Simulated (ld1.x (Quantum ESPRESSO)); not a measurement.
**Potentials for Se that differ in a few settings**

Aim: generate and test one potential in full, then change a few of its settings and see what happens to hardness, ghosts and transferability.

Program: ld1.x (Quantum ESPRESSO) 7.5. Reference atom: BLYP, scalar-relativistic, spherical and spin-unpolarised. All values are calculated.

2 further runs of the same task are left out: 2 set aside as unsound or not needed.

## Step 1: The design

Typed settings, in words:

```json
{
  "element": "selenium (Se, Z = 34)",
  "type": "PAW",
  "frozen core": "[Ar]",
  "valence charge": "16",
  "reference configuration": "3d10 4s2 4p3.5 (charge +0.5)",
  "partial waves": "4s (bound): rcut 1.10, rcutus 1.40 bohr; 4s channel at 3.5 Ry: rcut 1.10, rcutus 1.40 bohr; 4p (bound): rcut 1.45, rcutus 1.95 bohr; 4p channel at -0.05 Ry: rcut 1.45, rcutus 1.95 bohr; 3d (bound): rcut 0.90, rcutus 1.15 bohr; 3d channel at -0.85 Ry: rcut 0.90, rcutus 1.15 bohr",
  "local potential": "all-electron potential smoothed inside 1.70 bohr (lloc = -1)",
  "core correction": "Bessel-smoothed model core, default radius (core density twice the valence density)",
  "augmentation charge": "PSQ, radius 1.00 bohr"
}
```

The nodes and maxima of the atom's own shells, from an earlier all-electron run, set the scale for the radii.

All-electron outer shells of the reference configuration (BLYP, scalar-relativistic, ld1.x):

| shell | level (eV) | outermost node (bohr) | outermost maximum (bohr) |
| --- | --- | --- | --- |
| 3s | -218.15 | 0.24 | 0.50 |
| 3p | -157.73 | 0.21 | 0.50 |
| 3d | -57.99 | – | 0.45 |
| 4s | -21.80 | 0.70 | 1.49 |
| 4p | -10.65 | 0.74 | 1.77 |

## Step 2: The first potential

Se.in reads:

```
 &input
   title='Se', zed=34., rel=1, dft='BLYP', iswitch=3,
   config='[Ar] 3d10 4s2 4p3.5',
   nld=3, rlderiv=2.15, eminld=-6.0, emaxld=5.0, deld=0.02
 /
 &inputp
   pseudotype=3, lpaw=.true., tm=.true., lloc=-1, rcloc=1.70,
   nlcc=.true., new_core_ps=.true.,
   which_augfun='PSQ', rmatch_augfun=1.00,
   file_pseudopw='Se.UPF', file_wfcaegen='ae.wfc', file_wfcncgen='nc.wfc', file_beta='beta', file_chi='chi', file_wfcusgen='us.wfc'
 /
6
4S  1  0   2.00   0.00  1.10  1.40  0.0
4S  1  0   0.00   3.50  1.10  1.40  0.0
4P  2  1   3.50   0.00  1.45  1.95  0.0
4P  2  1   0.00  -0.05  1.45  1.95  0.0
3D  3  2  10.00   0.00  0.90  1.15  0.0
3D  3  2   0.00  -0.85  0.90  1.15  0.0
 &test
   configts(1)='3d10 4s2 4p3.5'
 /
```

Started as:

```sh
ld1.x < Se.in > Se.out
```

Output in Se.out (without the banner and most projector matrices):

```text
     Program LD1 v.7.5
     --------------------------- All-electron run ----------------------------

     Se
     scalar relativistic calculation

     atomic number is 34.00
     dft =BLYP   lsd =0 sic =0 latt =0  beta=0.20 tr2=1.0E-14
     Exchange-correlation= BLYP
                           (   1   3   1   3   0   0   0)
     mesh =1211 r(mesh) =  99.34906 a.u. xmin = -7.00 dx = 0.01250
     1 Ry =  13.60569312 eV, c = 137.03599908

     n l     nl                  e(Ry)          e(Ha)          e(eV)
     1 0     1S 1( 2.00)      -919.7023      -459.8511    -12513.1867
     2 0     2S 1( 2.00)      -118.5136       -59.2568     -1612.4597
     2 1     2P 1( 6.00)      -104.3048       -52.1524     -1419.1392
     3 0     3S 1( 2.00)       -16.0338        -8.0169      -218.1505
     3 1     3P 1( 6.00)       -11.5930        -5.7965      -157.7311
     3 2     3D 1(10.00)        -4.2623        -2.1311       -57.9910
     4 0     4S 1( 2.00)        -1.6020        -0.8010       -21.7969
     4 1     4P 1( 3.50)        -0.7827        -0.3913       -10.6490

     final scf error:  2.1E-15 reached in  31 iterations

     Etot =   -4860.472763 Ry,   -2430.236382 Ha,  -66130.100853 eV

     Ekin =    4960.033969 Ry,    2480.016984 Ha,   67484.700056 eV
     Encl =  -11704.688309 Ry,   -5852.344154 Ha, -159250.397226 eV
     Eh   =    2060.366023 Ry,    1030.183012 Ha,   28032.707833 eV
     Exc  =    -176.184447 Ry,     -88.092223 Ha,   -2397.111516 eV

     normalization and overlap integrals

     s(1S/1S) =  1.000000  <r> =   0.0441  <r2> =    0.0026  r(max) =   0.0287
     s(2S/2S) =  1.000000  <r> =   0.1960  <r2> =    0.0453  r(max) =   0.1651
     s(2P/2P) =  1.000000  <r> =   0.1711  <r2> =    0.0358  r(max) =   0.1318
     s(3S/3S) =  1.000000  <r> =   0.5742  <r2> =    0.3797  r(max) =   0.5021
     s(3P/3P) =  1.000000  <r> =   0.5897  <r2> =    0.4082  r(max) =   0.5021
     s(3D/3D) =  1.000000  <r> =   0.6307  <r2> =    0.4979  r(max) =   0.4544
     s(4S/4S) =  1.000000  <r> =   1.7663  <r2> =    3.5798  r(max) =   1.4898
     s(4P/4P) =  1.000000  <r> =   2.2098  <r2> =    5.7240  r(max) =   1.7747

     ------------------------ End of All-electron run ------------------------

     --------------------- Generating PAW atomic setup --------------------

      Generating local potential from pseudized AE potential:
      Matching radius rcloc =   1.7000

      Local pseudo, rcloc= 1.688 Estimated cut-off energy=     8.51 Ry

      Computing core charge for nlcc:

       r > 0.26 : true rho core
      Core charge pseudized with two Bessel functions
      Integrated core pseudo-charge :  15.36
      Wfc-us  4S rcutus= 1.417  Estimated cut-off energy=    21.63 Ry
      Wfc-us  4S rcutus= 1.417  Estimated cut-off energy=    30.39 Ry
      Wfc-us  4P rcutus= 1.961  Estimated cut-off energy=    19.82 Ry
      Wfc-us  4P rcutus= 1.961  Estimated cut-off energy=    21.41 Ry
      Wfc-us  3D rcutus= 1.160  Estimated cut-off energy=    88.90 Ry
      Wfc-us  3D rcutus= 1.160  Estimated cut-off energy=   156.29 Ry

     Required augmentation: PSQ   radius:    1.000000

     Q pseudized with Bessel functions
     Expected ecutrho=     421.2079 due to l1=  2   l2=  2

     Estimated PAW energy = -402.128781 Ryd

     The PAW screened D coefficients
     1.17574     1.39887     0.00000     0.00000     0.00000     0.00000
     1.39887     1.67507     0.00000     0.00000     0.00000     0.00000
     0.00000     0.00000     0.71753     0.58222     0.00000     0.00000
     0.00000     0.00000     0.58222     0.47429     0.00000     0.00000
     0.00000     0.00000     0.00000     0.00000    -7.13812    -6.05249
     0.00000     0.00000     0.00000     0.00000    -6.05249   -13.93512

     The PAW descreened D coefficients (US)
     1.22001     1.30913     0.00000     0.00000     0.00000     0.00000
     1.30913     1.41576     0.00000     0.00000     0.00000     0.00000
     0.00000     0.00000     0.38127     0.29973     0.00000     0.00000
     0.00000     0.00000     0.29973     0.23689     0.00000     0.00000
     0.00000     0.00000     0.00000     0.00000    -0.59595    -4.03787
     0.00000     0.00000     0.00000     0.00000    -4.03787   -17.57033

     ------------------- End of pseudopotential generation -------------------

     [... the all-electron block is printed once more ...]


     Computing logarithmic derivative in   2.15418
     Computing logarithmic derivative in   2.15418
     Computing the partial wave expansion
     R is outside the sphere for l=    0 j= 0.00
     R is outside the sphere for l=    0 j= 0.00
     R is outside the sphere for l=    1 j= 0.00
     R is outside the sphere for l=    1 j= 0.00
     R is outside the sphere for l=    2 j= 0.00
     R is outside the sphere for l=    2 j= 0.00

     ---------------------- Testing the pseudopotential ----------------------

     Se
     scalar relativistic calculation

     atomic number is 34.00   valence charge is 16.00
     dft = SLA  LYP  B88  BLYP   lsd =0 sic =0 latt =0  beta=0.20 tr2=1.0E-14
     mesh =1211 r(mesh) =  99.34906 xmin = -7.00 dx = 0.01250

     n l     nl             e AE (Ry)        e PS (Ry)    De AE-PS (Ry)
     3 2     3D   1(10.00)       -4.26226       -4.26226        0.00000
     1 0     4S   1( 2.00)       -1.60204       -1.60205        0.00001
     2 1     4P   1( 3.50)       -0.78269       -0.78269        0.00000

     eps = 4.0E-15  iter =  4

     Etot =   -4860.472763 Ry,   -2430.236382 Ha,  -66130.100853 eV
     Etotps =  -402.128805 Ry,    -201.064403 Ha,   -5471.241123 eV

     Ekin =     416.455895 Ry,     208.227947 Ha,    5666.171102 eV
     Encl =    -865.789931 Ry,    -432.894966 Ha,  -11779.672116 eV
     Ehrt =     223.389677 Ry,     111.694838 Ha,    3039.371389 eV
     Ecxc =    -176.184445 Ry,     -88.092223 Ha,   -2397.111498 eV
     (Ecc =     -76.588800 Ry,     -38.294400 Ha,   -1042.043709 eV)

     ---------------------- End of pseudopotential test ----------------------
```

Wall time 2.1 s (1 thread, shared host). (Generation and the later configuration tests together.)

All-electron and pseudo partial waves u(r) = r·R(r), from the program's wave files:

```
r (bohr)    4s AE   4s PS
   0.098   0.2034  0.0337
   0.195   0.1318  0.0702
   0.292  -0.2081  0.1125
   0.390  -0.3968  0.1632
   0.488  -0.3822  0.2229
   0.585  -0.2389  0.2907
   0.682  -0.0398  0.3660
   0.780   0.1694  0.4473
   0.878   0.3599  0.5303
   0.975   0.5178  0.6104
   1.072   0.6416  0.6841
   1.170   0.7333  0.7481
   1.268   0.7949  0.7979
   1.365   0.8305  0.8306
   1.463   0.8452  0.8452
   1.560   0.8429  0.8429
   1.658   0.8273  0.8273
   1.755   0.8019  0.8019
   1.852   0.7693  0.7693
   1.950   0.7312  0.7312
   2.047   0.6905  0.6905
   2.145   0.6475  0.6475
   2.242   0.6045  0.6045
   2.340   0.5614  0.5614
   2.438   0.5193  0.5193
   2.535   0.4792  0.4792
```

## Step 3: Configuration tests

Se.test.in reads:

```
 &input
   title='Se', zed=34., rel=1, dft='BLYP', iswitch=2,
   config='[Ar] 3d10 4s2 4p3.5'
 /
 &test
   file_pseudo='Se.UPF', nconf=8,
   configts(1)='3d10 4s2 4p3.5',
   configts(2)='3d10 4s2 4p4',
   configts(3)='3d10 4s2 4p3',
   configts(4)='3d10 4s2 4p2',
   configts(5)='3d10 4s2 4p0',
   configts(6)='3d9 4s2 4p4',
   configts(7)='3d10 4s2 4p4.3',
   configts(8)='3d9 4s2 4p5'
 /
```

Started as:

```sh
ld1.x < Se.test.in > Se.test.out
```

Se.test.out, the pseudopotential blocks:

```text
     ---------------------- Testing the pseudopotential ----------------------

     Se
     scalar relativistic calculation

     atomic number is 34.00   valence charge is 16.00
     dft =SLA  LYP  B88  BLYP   lsd =0 sic =0 latt =0  beta=0.20 tr2=1.0E-14
     mesh =1211 r(mesh) =  99.34906 xmin = -7.00 dx = 0.01250

     n l     nl             e AE (Ry)        e PS (Ry)    De AE-PS (Ry)
     3 2     3D   1(10.00)       -4.26226       -4.26226        0.00000
     1 0     4S   1( 2.00)       -1.60204       -1.60205        0.00001
     2 1     4P   1( 3.50)       -0.78269       -0.78269        0.00000

     eps = 4.0E-15  iter =  4

     Etot =   -4860.472763 Ry,   -2430.236382 Ha,  -66130.100852 eV
     Etotps =  -402.128805 Ry,    -201.064403 Ha,   -5471.241123 eV

     Ekin =     416.455895 Ry,     208.227947 Ha,    5666.171102 eV
     Encl =    -865.789931 Ry,    -432.894966 Ha,  -11779.672116 eV
     Ehrt =     223.389677 Ry,     111.694838 Ha,    3039.371388 eV
     Ecxc =    -176.184445 Ry,     -88.092223 Ha,   -2397.111498 eV
     (Ecc =     -76.588800 Ry,     -38.294400 Ha,   -1042.043709 eV)

     ---------------------- End of pseudopotential test ----------------------

     ---------------------- Testing the pseudopotential ----------------------

     Se
     scalar relativistic calculation

     atomic number is 34.00   valence charge is 16.00
     dft =SLA  LYP  B88  BLYP   lsd =0 sic =0 latt =0  beta=0.20 tr2=1.0E-14
     mesh =1211 r(mesh) =  99.34906 xmin = -7.00 dx = 0.01250

     n l     nl             e AE (Ry)        e PS (Ry)    De AE-PS (Ry)
     3 2     3D   1(10.00)       -3.89548       -3.89534       -0.00014
     1 0     4S   1( 2.00)       -1.26372       -1.26373        0.00001
     2 1     4P   1( 4.00)       -0.46810       -0.46811        0.00001

     eps = 5.3E-15  iter =  9

     Etot =   -4860.784263 Ry,   -2430.392131 Ha,  -66134.339017 eV
     Etotps =  -402.440355 Ry,    -201.220177 Ha,   -5475.479967 eV
     dEtot_ae =      -0.311499 Ry
     dEtot_ps =      -0.311549 Ry,   Delta E=       0.000050 Ry

     Ekin =     416.789261 Ry,     208.394630 Ha,    5670.706778 eV
     Encl =    -871.766100 Ry,    -435.883050 Ha,  -11860.982036 eV
     Ehrt =     228.994517 Ry,     114.497259 Ha,    3115.629130 eV
     Ecxc =    -176.458032 Ry,     -88.229016 Ha,   -2400.833839 eV
     (Ecc =     -76.588800 Ry,     -38.294400 Ha,   -1042.043709 eV)

     ---------------------- End of pseudopotential test ----------------------

     ---------------------- Testing the pseudopotential ----------------------

     Se
     scalar relativistic calculation

     atomic number is 34.00   valence charge is 16.00
     dft =SLA  LYP  B88  BLYP   lsd =0 sic =0 latt =0  beta=0.20 tr2=1.0E-14
     mesh =1211 r(mesh) =  99.34906 xmin = -7.00 dx = 0.01250

     n l     nl             e AE (Ry)        e PS (Ry)    De AE-PS (Ry)
     3 2     3D   1(10.00)       -4.66494       -4.66522        0.00028
     1 0     4S   1( 2.00)       -1.96697       -1.96698        0.00002
     2 1     4P   1( 3.00)       -1.12265       -1.12265        0.00000

     eps = 8.3E-15  iter =  8

     Etot =   -4859.997473 Ry,   -2429.998737 Ha,  -66123.634200 eV
     Etotps =  -401.653433 Ry,    -200.826716 Ha,   -5464.773351 eV
     dEtot_ae =       0.475290 Ry
     dEtot_ps =       0.475373 Ry,   Delta E=      -0.000082 Ry

     Ekin =     415.934432 Ry,     207.967216 Ha,    5659.076247 eV
     Encl =    -859.145496 Ry,    -429.572748 Ha,  -11689.269969 eV
     Ehrt =     217.437717 Ry,     108.718858 Ha,    2958.390848 eV
     Ecxc =    -175.880086 Ry,     -87.940043 Ha,   -2392.970476 eV
     (Ecc =     -76.588800 Ry,     -38.294400 Ha,   -1042.043709 eV)

     ---------------------- End of pseudopotential test ----------------------

     ---------------------- Testing the pseudopotential ----------------------

     Se
     scalar relativistic calculation

     atomic number is 34.00   valence charge is 16.00
     dft =SLA  LYP  B88  BLYP   lsd =0 sic =0 latt =0  beta=0.20 tr2=1.0E-14
     mesh =1211 r(mesh) =  99.34906 xmin = -7.00 dx = 0.01250

     n l     nl             e AE (Ry)        e PS (Ry)    De AE-PS (Ry)
     3 2     3D   1(10.00)       -5.56183       -5.56328        0.00145
     1 0     4S   1( 2.00)       -2.76139       -2.76148        0.00009
     2 1     4P   1( 2.00)       -1.86527       -1.86532        0.00005

     eps = 1.5E-15  iter =  9

     Etot =   -4858.510144 Ry,   -2429.255072 Ha,  -66103.398053 eV
     Etotps =  -400.165841 Ry,    -200.082920 Ha,   -5444.533626 eV
     dEtot_ae =       1.962619 Ry
     dEtot_ps =       1.962965 Ry,   Delta E=      -0.000345 Ry

     Ekin =     414.262490 Ry,     207.131245 Ha,    5636.328305 eV
     Encl =    -844.053052 Ry,    -422.026526 Ha,  -11483.926811 eV
     Ehrt =     204.823721 Ry,     102.411861 Ha,    2786.768695 eV
     Ecxc =    -175.198999 Ry,     -87.599499 Ha,   -2383.703815 eV
     (Ecc =     -76.588800 Ry,     -38.294400 Ha,   -1042.043709 eV)

     ---------------------- End of pseudopotential test ----------------------
```

4 tests gave no usable energy difference (3d10 4s2 4p0; 3d9 4s2 4p4; 3d10 4s2 4p4.3; 3d9 4s2 4p5); the test run stopped with "negative rho".

Energies count from the reference configuration 3d10 4s2 4p3.5; the error is all-electron less pseudo. The frozen-core shift comes from a second all-electron run, not shown, with the core orbitals held at their reference shape; it is that run's ΔE less the relaxed one.

```csv
valence configuration,charge,ΔE all-electron (eV),error AE − PS (meV),frozen-core shift (meV)
3d10 4s2 4p4,0,-4.238,+0.7,-0.4
3d10 4s2 4p3,+1,6.467,-1.1,+0.7
3d10 4s2 4p2,+2,26.703,-4.7,+3.6
```

## Step 4: Does it scatter like the atom?

Taken from the files of the generation run. The phase is arctan(r·u′/u) with u = r·R, unwrapped, with energies in Ry. A pole is an energy at which the radial function vanishes at the test radius. The pseudo phase is shifted by a multiple of π to meet the all-electron one at the reference energy. Levels narrower than the energy grid can be missing from the poles. The last column is the largest difference on the grid between −1 and +1 Ry.

| channel | radius (bohr) | reference (Ry) | poles AE | poles PS | window around the reference with phases within 0.05 rad (Ry) | largest difference near zero (rad) |
| --- | --- | --- | --- | --- | --- | --- |
| s | 2.15 | -1.60 | -0.12 | -0.12 | the whole range | 0.000 |
| p | 2.15 | -0.78 | 1.38 | 1.37 | the whole range | 0.000 |
| d | 2.15 | -4.26 | -4.24, 3.95 | -4.24, 3.97 | the whole range | 0.001 |

Phases (rad) along the scan:

```
E (Ry)    d AE    d PS    p AE    p PS
 -6.00   1.374   1.374   1.353   1.353
 -5.48   1.362   1.362   1.339   1.339
 -4.96   1.345   1.345   1.322   1.322
 -4.44   1.284   1.284   1.301   1.300
 -3.92  -1.781  -1.781   1.273   1.272
 -3.40  -1.815  -1.814   1.234   1.234
 -2.88  -1.841  -1.841   1.177   1.177
 -2.36  -1.871  -1.871   1.083   1.083
 -1.84  -1.909  -1.909   0.900   0.899
 -1.32  -1.963  -1.963   0.443   0.443
 -0.80  -2.046  -2.046  -0.523  -0.523
 -0.28  -2.188  -2.188  -1.134  -1.134
  0.24  -2.478  -2.478  -1.370  -1.370
  0.76  -3.119  -3.118  -1.487  -1.487
  1.28  -3.898  -3.896  -1.560  -1.560
  1.80  -4.296  -4.295  -1.614  -1.614
  2.32  -4.482  -4.481  -1.659  -1.660
  2.84  -4.587  -4.585  -1.702  -1.704
  3.36  -4.655  -4.654  -1.748  -1.751
  3.88  -4.707  -4.704  -1.802  -1.810
  4.40  -4.749  -4.746  -1.875  -1.892
  4.92  -4.788  -4.784  -1.987  -2.029
```

## Step 5: Plane-wave convergence, by spherical Bessel functions

A separate test, outside the generator: the pseudo-atom's Hamiltonian at the reference potential is diagonalised in spherical Bessel functions j_l(qr) that vanish at 20 bohr, with q² up to the cutoff.

All-electron valence levels (Ry): 4s -1.6020, 4p -0.7827, 3d -4.2623. The lowest levels of each channel (Ry) by cutoff; the last column sums, over occupied levels, occupation times the distance from the level at 400 Ry. A positive value at high cutoff is not a bound level.

```
cutoff (Ry)     s #1     p #1     d #1    f #1  Σ f·Δε (mRy)
          8  -1.5256  -0.7637  -0.2399  0.0343       40443.1
         15  -1.5899  -0.7819  -1.5025  0.0343       27625.0
         21  -1.6011  -0.7826  -2.8194  0.0343       14431.2
         35  -1.6017  -0.7827  -3.9107  0.0343        3516.8
         50  -1.6020  -0.7827  -4.2023  0.0343         600.1
         60  -1.6020  -0.7827  -4.2414  0.0343         208.7
         90  -1.6021  -0.7827  -4.2611  0.0343          11.7
        110  -1.6021  -0.7827  -4.2614  0.0343           8.9
        120  -1.6021  -0.7827  -4.2618  0.0343           5.0
        160  -1.6021  -0.7827  -4.2621  0.0343           1.4
        180  -1.6021  -0.7827  -4.2622  0.0343           0.9
        230  -1.6021  -0.7827  -4.2623  0.0343           0.2
        400  -1.6021  -0.7827  -4.2623  0.0343           0.0
```

The sum stays within 10 mRy from 110 Ry and within 1 mRy from 180 Ry. The sum leaves out empty levels, which can need more. Ghost test: no level below the all-electron spectrum of its channel (s, p, d, f tested).

(Continued in part 2 of 2.)
